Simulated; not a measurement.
# Zr3AlN: one candidate of a structure search, part 2 of 3

Aim: relax a trial structure of Zr3AlN and see where it ends.

DFT PBE, scalar-relativistic, plane waves, PAW. Earlier steps stand in the parts before.

### Step 4. Coarse relaxation, continued

The end of the coarse run is made exact in the group found at a tolerance of 0.06 Å and reduced to its primitive cell.

input.yaml reads:

```yaml
crystal:
  lattice:
    - [5.399191833, 0.0, 0.0]
    - [0.0, 5.399191833, 0.0]
    - [0.0, 0.0, 3.520024057]
  atoms:
    - { symbol: Zr, position: [0.0, 0.0, 0.5] }
    - { symbol: Zr, position: [0.5, 0.0, 0.0] }
    - { symbol: Zr, position: [0.0, 0.5, 0.0] }
    - { symbol: Al, position: [0.5, 0.5, 0.0] }
    - { symbol: "N", position: [0.5, 0.5, 0.5] }
basis:
  ecutwfc: 420
kpoints:
  mp_grid: { grid: [4, 4, 6] }
hamiltonian:
  xc: pbe
scf:
  occupations: { method: gaussian, width: 0.1 }
  lower_state_search: "off"
output:
  forces: true
  stress: true
  eigenvalues: true
relax:
  adjacent_minimum: "off"
  f_tol: 0.04
  max_steps: 70
  cell: { stress_tol: 0.4 }
```

Run with:

```
> dft run input.yaml --threads 1 --pin off --max-ram 2560MiB --backend cpu --events-out ev --progress --plain --runs-dir out
```

Output:

```text
Warning: RAYON_NUM_THREADS=1 ignored (pool sized by the plan → 1); use --threads N
Engine: dft, x86_64-unknown-linux-gnu
Pseudopotentials: kind: paw
Pseudopotential: Zr, paw, valence charge 12, recommended cutoff 420 eV (normal), Zr.paw
Pseudopotential: Al, paw, valence charge 3, recommended cutoff 420 eV (normal), Al.paw
Pseudopotential: N, paw, valence charge 5, recommended cutoff 420 eV (normal), N.paw
Functional definition: PBE
  parameter kappa = 0.804
  parameter beta = 0.06672455060314922
  exchange = pbe_x(kappa = kappa, mu = beta*pi^2/3)
  correlation = pbe_c(beta = beta)
Crystal: 5 atoms, lattice volume = 102.613 Å³
Basis set: ecut = 420 eV, 1959 PW (Γ), exchange–correlation on 80×80×48 points (8 copies of the dense FFT grid, shifted against one another)
Bands: 27, of which v1, the nominal top of the filled ones, is band 22 counted from 1 (21 counted from 0)
Symmetry: 16 space group operations
Space group: P4/mmm (ITA 123), of the structure as read, at distance tolerance 4.7e-5 Å
k-points: 24 of 96
Non-local potential: Zr, projectors of the file, l = 0: 3, l = 1: 2, l = 2: 2, l = 3: 2
Non-local potential: Al, projectors of the file, l = 0: 2, l = 1: 2, l = 2: 1
Non-local potential: N, projectors of the file, l = 0: 2, l = 1: 2, l = 2: 1
PAW form: soft (Blöchl's): semilocal exchange-correlation on the pseudo side does not see the compensation charge
PAW one-centre angular grid: Zr, 590 points (default); XC on 64 Gauss nodes
PAW one-centre angular grid: Al, 110 points (default); XC on 64 Gauss nodes
PAW one-centre angular grid: N, 110 points (default); XC on 64 Gauss nodes
Initial density: superposition of atomic densities (neutral atoms: chi_scale 0, normalization atom), corrected by the library's trained network
Initial wavefunctions: pseudopotential atomic-orbital guess
Functional: x = pbe(κ = 0.804, μ = 0.2195149727645171), c = pbe(β = 0.06672455060314922)
SCF iter   1: F=—  HF=-13469.766326 eV  |F-HF|=—  |Δ(HF+E_count)|=         —  Δρ=9.47e-3  dr2=1.91e-1  ethr=1.77e-3  ⟨swp⟩=4.3  Hψ=2666  notcnv=0
preconditioner: auto → Kerker (q_TF=auto, 2.369 Å⁻¹)  [metal: Δε(μ)=0.022 eV  Ē_g=4.530 eV  σ=0.100 eV  W_gap=0.12  n_scr=22 (ndim 8)  ℏωp=16.4 eV  f_vac=0.000  D(μ)=3.93/eV (n_scr^D=38)]
SCF iter   2: F=—  HF=-13469.742165 eV  |F-HF|=—  |Δ(HF+E_count)|=   2.42e-2  Δρ=4.70e-3  dr2=4.25e-2  ethr=4.34e-4  ⟨swp⟩=1.0  Hψ=840  notcnv=0  defer=1
SCF iter   3: F=—  HF=-13469.735811 eV  |F-HF|=—  |Δ(HF+E_count)|=   6.35e-3  Δρ=9.48e-4  dr2=1.02e-3  ethr=9.65e-5  ⟨swp⟩=2.0  Hψ=739  notcnv=0  defer=1
SCF iter   4: F=—  HF=-13469.735653 eV  |F-HF|=—  |Δ(HF+E_count)|=   1.58e-4  Δρ=2.35e-4  dr2=9.62e-5  ethr=2.31e-6  ⟨swp⟩=2.0  Hψ=878  notcnv=0  defer=1
SCF iter   5: F=—  HF=-13469.736076 eV  |F-HF|=—  |Δ(HF+E_count)|=   4.23e-4  Δρ=5.44e-5  dr2=3.05e-6  ethr=2.19e-7  ⟨swp⟩=2.0  Hψ=871  notcnv=0  defer=1
SCF iter   6: F=—  HF=-13469.736075 eV  |F-HF|=—  |Δ(HF+E_count)|=   4.24e-7  Δρ=1.12e-5  dr2=1.77e-7  ethr=6.92e-9  ⟨swp⟩=2.1  Hψ=1074  notcnv=0  defer=1
SCF iter   7: F=-13469.736075 eV  HF=-13469.736075 eV  |F-HF|=1.33e-10  |Δ(HF+E_count)|=  8.84e-10  Δρ=2.18e-6  dr2=5.26e-9  ethr=2.27e-10  ⟨swp⟩=5.3  Hψ=2190  notcnv=0
SCF 1 converged in 7 iterations: F = -13469.736075 eV  dr2 = 5.26e-9
relax step   1: F+E_penalty+E_count = -13469.73607550 eV  Δ(F+E_penalty+E_count) = +0.000e0 eV  max|allowed force component| = 1.385e-28 eV/Å  Δτ_max = 0.0000 Å  P = +0.092 GPa  Ω = 102.613 Å³  (7 SCF iters, dr2 threshold 1.00e-7 eV, accepted)
Crystal: 5 atoms, lattice volume = 103.742 Å³
Basis set: ecut = 420 eV, 1991 PW (Γ), exchange–correlation on 80×80×48 points (8 copies of the dense FFT grid, shifted against one another)
Initial density: handed on by an earlier stage of this run
Initial wavefunctions: those handed on with the density
iter 1 solved again at ethr=2.15e-5 eV; its pass at ethr=3.10e-3 eV (dr2=9.44e-3 eV) is discarded
SCF iter   1: F=—  HF=-13469.741457 eV  |F-HF|=—  |Δ(HF+E_count)|=         —  Δρ=2.30e-3  dr2=9.74e-3  ethr=2.15e-5  ⟨swp⟩=1.4  Hψ=3467  notcnv=0
preconditioner: auto → Kerker (q_TF=auto, 2.365 Å⁻¹)  [metal: Δε(μ)=0.019 eV  Ē_g=4.478 eV  σ=0.100 eV  W_gap=0.11  n_scr=22 (ndim 8)  ℏωp=16.3 eV  f_vac=0.000  D(μ)=5.65/eV (n_scr^D=46)]
SCF iter   2: F=—  HF=-13469.740083 eV  |F-HF|=—  |Δ(HF+E_count)|=   1.37e-3  Δρ=9.69e-4  dr2=2.09e-3  ethr=2.15e-5  ⟨swp⟩=1.8  Hψ=675  notcnv=0
SCF iter   3: F=—  HF=-13469.739670 eV  |F-HF|=—  |Δ(HF+E_count)|=   4.13e-4  Δρ=2.13e-4  dr2=8.23e-5  ethr=4.76e-6  ⟨swp⟩=2.0  Hψ=725  notcnv=0
SCF iter   4: F=—  HF=-13469.740082 eV  |F-HF|=—  |Δ(HF+E_count)|=   4.12e-4  Δρ=4.60e-5  dr2=2.82e-6  ethr=1.87e-7  ⟨swp⟩=2.0  Hψ=813  notcnv=0
iter 5 did not close the SCF: its close was put off for the readings that it lacked (scf_convergence_deferred on its scf_iter line)
SCF iter   5: F=-13469.740082 eV  HF=-13469.740082 eV  |F-HF|=3.34e-8  |Δ(HF+E_count)|=   2.29e-8  Δρ=1.21e-5  dr2=1.95e-7  ethr=6.40e-9  ⟨swp⟩=2.2  Hψ=863  notcnv=0
SCF iter   6: F=-13469.740082 eV  HF=-13469.740082 eV  |F-HF|=1.37e-9  |Δ(HF+E_count)|=   2.40e-8  Δρ=2.58e-6  dr2=6.19e-9  ethr=4.44e-10  ⟨swp⟩=2.1  Hψ=2003  notcnv=0
SCF 2 converged in 6 iterations: F = -13469.740082 eV  dr2 = 6.19e-9
relax step   2: F+E_penalty+E_count = -13469.74008201 eV  Δ(F+E_penalty+E_count) = -4.007e-3 eV  max|allowed force component| = 5.759e-30 eV/Å  Δτ_max = 0.0000 Å  P = -0.598 GPa  Ω = 103.742 Å³  energy of the carried Pulay correction = -7.072e-4 eV  (6 SCF iters, dr2 threshold 5.00e-7 eV, accepted)
Crystal: 5 atoms, lattice volume = 102.968 Å³
Basis set: ecut = 420 eV, 1975 PW (Γ), exchange–correlation on 80×80×48 points (8 copies of the dense FFT grid, shifted against one another)
iter 1 solved again at ethr=7.42e-6 eV; its pass at ethr=3.10e-3 eV (dr2=3.26e-3 eV) is discarded
SCF iter   1: F=—  HF=-13469.742364 eV  |F-HF|=—  |Δ(HF+E_count)|=         —  Δρ=1.46e-3  dr2=3.41e-3  ethr=7.42e-6  ⟨swp⟩=2.3  Hψ=3294  notcnv=0
preconditioner: auto → Kerker (q_TF=auto, 2.368 Å⁻¹)  [metal: Δε(μ)=0.008 eV  Ē_g=4.503 eV  σ=0.100 eV  W_gap=0.04  n_scr=22 (ndim 8)  ℏωp=16.4 eV  f_vac=0.000  D(μ)=5.68/eV (n_scr^D=62)]
SCF iter   2: F=—  HF=-13469.741791 eV  |F-HF|=—  |Δ(HF+E_count)|=   5.73e-4  Δρ=6.23e-4  dr2=6.14e-4  ethr=7.42e-6  ⟨swp⟩=1.9  Hψ=725  notcnv=0
SCF iter   3: F=—  HF=-13469.741623 eV  |F-HF|=—  |Δ(HF+E_count)|=   1.68e-4  Δρ=1.36e-4  dr2=3.94e-5  ethr=1.40e-6  ⟨swp⟩=2.0  Hψ=769  notcnv=0
SCF iter   4: F=—  HF=-13469.742027 eV  |F-HF|=—  |Δ(HF+E_count)|=   4.04e-4  Δρ=3.64e-5  dr2=1.92e-6  ethr=8.95e-8  ⟨swp⟩=2.0  Hψ=829  notcnv=0
iter 5 did not close the SCF: its close was put off for the readings that it lacked (scf_convergence_deferred on its scf_iter line)
SCF iter   5: F=-13469.742027 eV  HF=-13469.742027 eV  |F-HF|=7.20e-8  |Δ(HF+E_count)|=   1.31e-7  Δρ=1.06e-5  dr2=1.90e-7  ethr=4.36e-9  ⟨swp⟩=2.0  Hψ=907  notcnv=0
SCF iter   6: F=-13469.742027 eV  HF=-13469.742027 eV  |F-HF|=2.14e-9  |Δ(HF+E_count)|=   3.18e-9  Δρ=2.59e-6  dr2=8.06e-9  ethr=4.33e-10  ⟨swp⟩=2.0  Hψ=2133  notcnv=0
the search or the solves at the SCF's close seem to have found levels that the self-consistency loop had missed (the run counts 1). By its estimate they hold under 1e-12 electrons; where the run keeps them, the occupations were computed again with them
SCF 3 converged in 6 iterations: F = -13469.742027 eV  dr2 = 8.06e-9
relax step   3: F+E_penalty+E_count = -13469.74202694 eV  Δ(F+E_penalty+E_count) = -1.945e-3 eV  max|allowed force component| = 1.586e-29 eV/Å  Δτ_max = 0.0000 Å  P = +0.233 GPa  Ω = 102.968 Å³  energy of the carried Pulay correction = -1.955e-4 eV  (6 SCF iters, dr2 threshold 5.00e-7 eV, accepted)
Crystal: 5 atoms, lattice volume = 103.164 Å³
iter 1 solved again at ethr=7.94e-7 eV; its pass at ethr=3.10e-3 eV (dr2=3.49e-4 eV) is discarded
SCF iter   1: F=—  HF=-13469.741876 eV  |F-HF|=—  |Δ(HF+E_count)|=         —  Δρ=4.86e-4  dr2=3.63e-4  ethr=7.94e-7  ⟨swp⟩=2.2  Hψ=3256  notcnv=0
preconditioner: auto → Kerker (q_TF=auto, 2.367 Å⁻¹)  [metal: Δε(μ)=0.014 eV  Ē_g=4.494 eV  σ=0.100 eV  W_gap=0.08  n_scr=22 (ndim 8)  ℏωp=16.3 eV  f_vac=0.000  D(μ)=5.49/eV (n_scr^D=46)]
SCF iter   2: F=—  HF=-13469.742235 eV  |F-HF|=—  |Δ(HF+E_count)|=   3.58e-4  Δρ=2.02e-4  dr2=6.31e-5  ethr=7.94e-7  ⟨swp⟩=2.0  Hψ=727  notcnv=0
SCF iter   3: F=—  HF=-13469.742217 eV  |F-HF|=—  |Δ(HF+E_count)|=   1.72e-5  Δρ=4.34e-5  dr2=3.50e-6  ethr=1.43e-7  ⟨swp⟩=2.0  Hψ=762  notcnv=0
iter 4 did not close the SCF: its close was put off for the readings that it lacked (scf_convergence_deferred on its scf_iter line)
SCF iter   4: F=-13469.742216 eV  HF=-13469.742217 eV  |F-HF|=9.17e-8  |Δ(HF+E_count)|=   8.44e-7  Δρ=1.07e-5  dr2=1.79e-7  ethr=7.95e-9  ⟨swp⟩=2.0  Hψ=804  notcnv=0
iter 5 did not close the SCF: its close was put off for the readings that it lacked (scf_convergence_deferred on its scf_iter line)
SCF iter   5: F=-13469.742217 eV  HF=-13469.742217 eV  |F-HF|=7.75e-9  |Δ(HF+E_count)|=   1.59e-8  Δρ=3.15e-6  dr2=1.77e-8  ethr=4.08e-10  ⟨swp⟩=2.1  Hψ=908  notcnv=0
SCF iter   6: F=-13469.742217 eV  HF=-13469.742217 eV  |F-HF|=2.55e-10  |Δ(HF+E_count)|=  4.64e-10  Δρ=7.42e-7  dr2=7.50e-10  ethr=4.03e-11  ⟨swp⟩=1.5  Hψ=1820  notcnv=0
SCF 4 converged in 6 iterations: F = -13469.742217 eV  dr2 = 7.50e-10
relax step   4: F+E_penalty+E_count = -13469.74221657 eV  Δ(F+E_penalty+E_count) = -1.896e-4 eV  max|allowed force component| = 2.043e-29 eV/Å  Δτ_max = 0.0000 Å  P = +0.004 GPa  Ω = 103.164 Å³  energy of the carried Pulay correction = -3.268e-4 eV  (6 SCF iters, dr2 threshold 5.00e-7 eV, accepted)
Initial wavefunctions: pseudopotential atomic-orbital guess (no wavefunctions were taken with the density)
iter 1 solved again at ethr=1.49e-7 eV; its pass at ethr=3.10e-3 eV (dr2=6.56e-5 eV) is discarded
SCF iter   1: F=—  HF=-13469.742185 eV  |F-HF|=—  |Δ(HF+E_count)|=         —  Δρ=3.50e-5  dr2=1.20e-7  ethr=1.49e-7  ⟨swp⟩=3.0  Hψ=4536  notcnv=0
preconditioner: auto → Kerker (q_TF=auto, 2.367 Å⁻¹)  [metal: Δε(μ)=0.012 eV  Ē_g=4.494 eV  σ=0.100 eV  W_gap=0.07  n_scr=22 (ndim 8)  ℏωp=16.3 eV  f_vac=0.000  D(μ)=5.53/eV (n_scr^D=46)]
SCF iter   2: F=—  HF=-13469.742605 eV  |F-HF|=—  |Δ(HF+E_count)|=   4.20e-4  Δρ=1.74e-5  dr2=4.74e-8  ethr=2.72e-10  ⟨swp⟩=3.0  Hψ=1079  notcnv=0
SCF iter   3: F=—  HF=-13469.742605 eV  |F-HF|=—  |Δ(HF+E_count)|=   3.44e-7  Δρ=6.50e-6  dr2=5.44e-9  ethr=1.08e-10  ⟨swp⟩=2.0  Hψ=791  notcnv=0
iter 4 did not close the SCF: its close was put off for the readings that it lacked (scf_convergence_deferred on its scf_iter line)
SCF iter   4: F=-13469.742605 eV  HF=-13469.742605 eV  |F-HF|=7.28e-11  |Δ(HF+E_count)|=   5.47e-8  Δρ=4.36e-7  dr2=1.30e-10  ethr=1.24e-11  ⟨swp⟩=2.0  Hψ=873  notcnv=0
iter 5 did not close the SCF: its close was put off for the readings that it lacked (scf_convergence_deferred on its scf_iter line)
SCF iter   5: F=-13469.742605 eV  HF=-13469.742605 eV  |F-HF|=1.46e-11  |Δ(HF+E_count)|=  1.31e-10  Δρ=9.70e-8  dr2=1.96e-11  ethr=1.00e-12  ⟨swp⟩=1.2  Hψ=654  notcnv=0
SCF iter   6: F=-13469.742605 eV  HF=-13469.742605 eV  |F-HF|=3.64e-12  |Δ(HF+E_count)|=  3.64e-12  Δρ=3.58e-8  dr2=9.73e-13  ethr=1.00e-12  ⟨swp⟩=2.0  Hψ=1454  notcnv=0
SCF 5 converged in 6 iterations: F = -13469.742605 eV  dr2 = 9.73e-13
relax step   5: F+E_penalty+E_count = -13469.74260539 eV  Δ(F+E_penalty+E_count) = -3.888e-4 eV  max|allowed force component| = 1.278e-29 eV/Å  Δτ_max = 0.0000 Å  P = +0.009 GPa  Ω = 103.164 Å³  stress off target by 1.29e-2 GPa  SCF on the basis re-selected at this cell (its energy is not comparable with the rows above)  (6 SCF iters)
basis re-selected at this cell: Δ(F+E_penalty+E_count) = -3.888e-4 eV, ΔP = +0.004 GPa vs the last step (what re-selecting the basis moved, of the pressure what is left beyond the Pulay correction that the steps carried, after the strain that the cell walked since its last selection, with what the two solves' SCF thresholds leave and, on support functions, any second-order correction that the steps lacked; it is no measure of the basis error at this ecutwfc). This SCF's stress stands 1.29e-2 GPa from its target on what of the cell is left free (relax.cell.stress_tol is 4.00e-1 GPa) and its largest allowed force component is 1.28e-29 eV/Å (relax.f_tol is 4.00e-2 eV/Å): within both
SCF converged after 6 iterations
Free energy (F): -13469.742605 eV
Harris-Foulkes:  -13469.742605 eV  (|F-HF|=3.64e-12)
Internal energy: -13469.714937 eV  (E = F + TS)
E sigma→0 (E₀):  -13469.728771 eV
Entropy (-TS):   -0.027668 eV (-5.534 meV/atom)
Fermi energy:    10.826042 eV
--- Per-component energies (eV) ---
  E_band       = -370.992656
  E_kinetic    = 1144.848853
  E_local      = -2368.681157  (includes V_loc(G=0)·N_el)
  E_nonlocal   = 301.891942
  E_hartree    = 744.087089
  E_xc         = -580.788249
  E_vxc        = -672.592565  (∫ρ·V_xc dr)
  E_paw        = -9457.392946  (= ΣΔE_a)
  E_vpaw       = -264.634078  (= ΣTr[D̂ρ^β])
  E_aug_tail   = 0.000160  (compensation charges beyond the density's cutoff)
  E_ewald      = -3253.680630
  E_smearing   = -0.027668  (= −TS)
  E_closure    = -0.000000  (closes the sum)
  Σ components = -13469.742605   (vs F -13469.742605, Δ=0.00e0)
--- Forces (eV/Å), atoms counted from 1 ---
  atom   1  Zr    -0.00000000    -0.00000000     0.00000000
  atom   2  Zr     0.00000000     0.00000000     0.00000000
  atom   3  Zr     0.00000000     0.00000000     0.00000000
  atom   4  Al     0.00000000     0.00000000     0.00000000
  atom   5  N      0.00000000     0.00000000     0.00000000
  max |Σ_I F_I| component: 3.08e-29 eV/Å
--- Stress (GPa, compression-positive) ---
        0.012859       0.000000       0.000000
        0.000000       0.012859       0.000000
        0.000000       0.000000       0.000771
  P = ⅓ Tr σ = 0.0088 GPa (0.088 kbar)
--- Band table (eV; the first three rows and the last of 24) ---
  k-point 0: bands = ["-38.0907", "-38.0553", "-37.9346", "-16.3548", "-16.3548", "-16.1034", "-16.0993", "-16.0993", "-16.0207", "-15.7601", "-15.7209", "-15.7209", "-4.1034", "6.2435", "6.3918", "7.1083", "7.1083", "8.6985", "8.8317", "9.0173", "9.0536", "11.2271", "11.2271", "11.9443", "13.0012", "13.2163", "13.2163"]
  k-point 1: bands = ["-38.0812", "-38.0514", "-37.9364", "-16.3106", "-16.3106", "-16.1450", "-16.0930", "-16.0930", "-16.0757", "-15.8322", "-15.7581", "-15.7581", "-3.9647", "5.1270", "7.0963", "7.1554", "7.1554", "9.2539", "9.3436", "9.4425", "9.5812", "10.9699", "10.9699", "12.1591", "12.5090", "12.5090", "13.0423"]
  k-point 2: bands = ["-38.0606", "-38.0437", "-37.9416", "-16.2220", "-16.1966", "-16.1966", "-16.1838", "-16.0766", "-16.0766", "-15.9788", "-15.8619", "-15.8619", "-3.6567", "3.8578", "7.2458", "7.2458", "8.3292", "9.8955", "10.2811", "10.5269", "10.5669", "10.5669", "10.6653", "11.5137", "11.5137", "12.5080", "12.8386"]
  k-point 23: bands = ["-38.0442", "-38.0442", "-37.9454", "-16.3855", "-16.3771", "-16.3771", "-16.1524", "-16.0441", "-15.9866", "-15.8527", "-15.8527", "-15.7351", "-3.5194", "3.9601", "7.7757", "7.7757", "8.2780", "8.2780", "8.7583", "9.8562", "10.0758", "10.0918", "10.0918", "12.0666", "12.0756", "13.3907", "13.8423"]
--- Relaxed structure (4 steps of the walk, 4 accepted, 1 SCFs on fresh bases) ---
  F+E_penalty+E_count = -13469.74260539 eV   max|allowed force component| = 1.278e-29 eV/Å   (the final SCF, on the basis selected at the relaxed cell)
  cell:  # Å, volume = 103.1642 Å³
    - [5.4326479143034625, 4.459553189752164e-34, 0.0]
    - [4.459553189752164e-34, 5.4326479143034625, 0.0]
    - [0.0, 0.0, 3.495472564549459]
  atoms:
    - { symbol: Zr, position: [1.1124802007118633e-34, -3.5113353028480644e-36, 0.49999999999999994] }
    - { symbol: Zr, position: [0.5, 8.566543429329325e-35, 0.0] }
    - { symbol: Zr, position: [-5.595842292157868e-35, 0.5, 0.0] }
    - { symbol: Al, position: [0.5, 0.5, 0.0] }
    - { symbol: N, position: [0.5, 0.5, 0.49999999999999994] }
```

Run time: 15 s. Hardware: 1 thread of Intel Xeon Platinum 8488C (Sapphire Rapids), shared host; peak memory 0.45 GiB.

Step by step:

| step | E - E(step 1) (eV/cell) | largest force component (eV/Å) | pressure (GPa) | volume (Å³) |
| --- | --- | --- | --- | --- |
| 1 | 0.0000 | 0.0000 | 0.09 | 102.61 |
| 2 | -0.0040 | 0.0000 | -0.60 | 103.74 |
| 3 | -0.0060 | 0.0000 | 0.23 | 102.97 |
| 4 | -0.0061 | 0.0000 | 0.00 | 103.16 |
| 5 | -0.0065 | 0.0000 | 0.01 | 103.16 |

Step 1 is the start. Step 5 repeats the geometry before it on a plane-wave basis chosen anew for that cell, so its energy need not be comparable with the rows above.

|  | before | after | change |
| --- | --- | --- | --- |
| a (Å) | 5.399 | 5.433 | +0.6 % |
| b (Å) | 5.399 | 5.433 | +0.6 % |
| c (Å) | 3.520 | 3.495 | -0.7 % |
| volume (Å³/atom) | 20.52 | 20.63 | +0.5 % |
| shortest distance (Å) | 1.760 | 1.748 | -0.7 % |
| space group (0.01 Å) | P4/mmm | P4/mmm | same |

Forces and stress were held to the start's 16 operations: a distortion of lower symmetry was not tested.

### Step 5. Spin check on a coarse mesh

input.yaml reads:

```yaml
crystal:
  lattice:
    - [5.4326479143, 0.0, 0.0]
    - [0.0, 5.4326479143, 0.0]
    - [0.0, 0.0, 3.4954725645]
  atoms:
    - { symbol: Zr, position: [0.0, 0.0, 0.5], spin: 1.0 }
    - { symbol: Zr, position: [0.5, 0.0, 0.0], spin: 1.0 }
    - { symbol: Zr, position: [0.0, 0.5, 0.0], spin: 1.0 }
    - { symbol: Al, position: [0.5, 0.5, 0.0] }
    - { symbol: "N", position: [0.5, 0.5, 0.5] }
basis:
  ecutwfc: 420
kpoints:
  mp_grid: { grid: [4, 4, 6] }
hamiltonian:
  xc: pbe
scf:
  occupations: { method: gaussian, width: 0.1 }
  lower_state_search: "off"
output:
  forces: true
  stress: true
  eigenvalues: true
  populations: true
magnetization:
  spin_polarized: true
```

Run with:

```
> dft run input.yaml --threads 1 --pin off --max-ram 2560MiB --backend cpu --events-out ev --progress --plain --runs-dir out
```

Output (excerpt; [...] marks lines left out):

```text
[...]
SCF converged after 19 iterations
Magnetization: 0.0000 μB (22.0000 up, 22.0000 down)
Absolute magnetization: 0.0000 μB (∫|ρ↑−ρ↓|, with the PAW one-centre terms)
Spin contamination: 0.0000 ħ² per cell (⟨S²⟩ above its minimum at these occupations)
[...]
        0.000000       0.012861       0.000000
        0.000000       0.000000       0.000766
  P = ⅓ Tr σ = 0.0088 GPa (0.088 kbar)
--- Band table (eV; the first three rows and the last of 48) ---
[...]
--- Löwdin populations: 5 sites ---
  site symbol       q [e]    m [muB]
     0     Zr     11.8791     0.0000
     1     Zr     11.7095     0.0000
     2     Zr     11.7095     0.0000
     3     Al      2.6335    -0.0000
     4      N      5.7850     0.0000
  spilling = 0.006438 (of n_electrons = 44.000000)
```

Wall time 11 s (1 thread of Intel Xeon Platinum 8488C (Sapphire Rapids), shared host); peak memory 0.48 GiB.

By site:

```tsv
atom	Löwdin electrons
Zr1	11.88
Zr2	11.71
Zr3	11.71
Al4	2.63
N5	5.79
```

The Löwdin counts miss 0.28 of the 44 electrons, which the atomic orbitals do not span, so they are no charges.

The same cell is solved with trial moments on Zr. The largest site moment that stays is 0.00 μB and the cell's total 0.00 μB. The workflow keeps spin only above 0.25 μB on a site, so the next run goes without spin.

### Step 6. Final relaxation

The end of the coarse run is made exact in the group found at a tolerance of 0.06 Å and reduced to its primitive cell.

input.yaml reads:

```yaml
crystal:
  lattice:
    - [5.4326479143, 0.0, 0.0]
    - [0.0, 5.4326479143, 0.0]
    - [0.0, 0.0, 3.4954725645]
  atoms:
    - { symbol: Zr, position: [0.0, 0.0, 0.5] }
    - { symbol: Zr, position: [0.5, 0.0, 0.0] }
    - { symbol: Zr, position: [0.0, 0.5, 0.0] }
    - { symbol: Al, position: [0.5, 0.5, 0.0] }
    - { symbol: "N", position: [0.5, 0.5, 0.5] }
basis:
  ecutwfc: 420
kpoints:
  mp_grid: { grid: [8, 8, 10] }
hamiltonian:
  xc: pbe
scf:
  occupations: { method: gaussian, width: 0.1 }
output:
  forces: true
  stress: true
  eigenvalues: true
relax:
  adjacent_minimum: "off"
  f_tol: 0.01
  max_steps: 80
  cell: { stress_tol: 0.05 }
```

Run with:

```
> dft run input.yaml --threads 1 --pin off --max-ram 2560MiB --backend cpu --events-out ev --progress --plain --runs-dir out
```

Output (excerpt; [...] marks lines left out):

```text
Warning: RAYON_NUM_THREADS=1 ignored (pool sized by the plan → 1); use --threads N
[...]
[... 5 set-up lines as earlier in the session ...]
[...]
Crystal: 5 atoms, lattice volume = 103.164 Å³
[...]
  cell:  # Å, volume = 102.9141 Å³
    - [5.426463860294431, -2.7885967653824306e-35, 0.0]
    - [-2.7885967653824306e-35, 5.426463860294431, 0.0]
    - [0.0, 0.0, 3.4949504678109435]
  atoms:
    - { symbol: Zr, position: [-3.5967092207670093e-37, -2.7533839575431014e-38, 0.5] }
    - { symbol: Zr, position: [0.5, 2.4834549605265993e-37, 0.0] }
    - { symbol: Zr, position: [-6.366321374523527e-37, 0.5, 0.0] }
    - { symbol: Al, position: [0.5, 0.5, 0.0] }
    - { symbol: N, position: [0.5, 0.5, 0.5] }
```

Wall time 38 s (1 thread of Intel Xeon Platinum 8488C (Sapphire Rapids), shared host); peak memory 0.58 GiB.

The steps of the relaxation:

| step | E - E(step 1) (eV/cell) | largest force component (eV/Å) | pressure (GPa) | volume (Å³) |
| --- | --- | --- | --- | --- |
| 1 | 0.0000 | 0.0000 | -0.19 | 103.16 |
| 2 | -0.0004 | 0.0000 | 0.09 | 102.79 |
| 3 | -0.0003 | 0.0000 | 0.00 | 102.91 |
| 4 | -0.0002 | 0.0000 | 0.00 | 102.91 |

Step 1 is the start. Step 4 repeats the geometry before it on a plane-wave basis chosen anew for that cell, so its energy need not be comparable with the rows above.

|  | before | after | change |
| --- | --- | --- | --- |
| a (Å) | 5.433 | 5.426 | -0.1 % |
| b (Å) | 5.433 | 5.426 | -0.1 % |
| c (Å) | 3.495 | 3.495 | 0.0 % |
| volume (Å³/atom) | 20.63 | 20.58 | -0.2 % |
| shortest distance (Å) | 1.748 | 1.747 | 0.0 % |
| space group (0.01 Å) | P4/mmm | P4/mmm | same |

Forces and stress were held to the start's 16 operations: a distortion of lower symmetry was not tested.

(Part 2 of 3 ends here.)
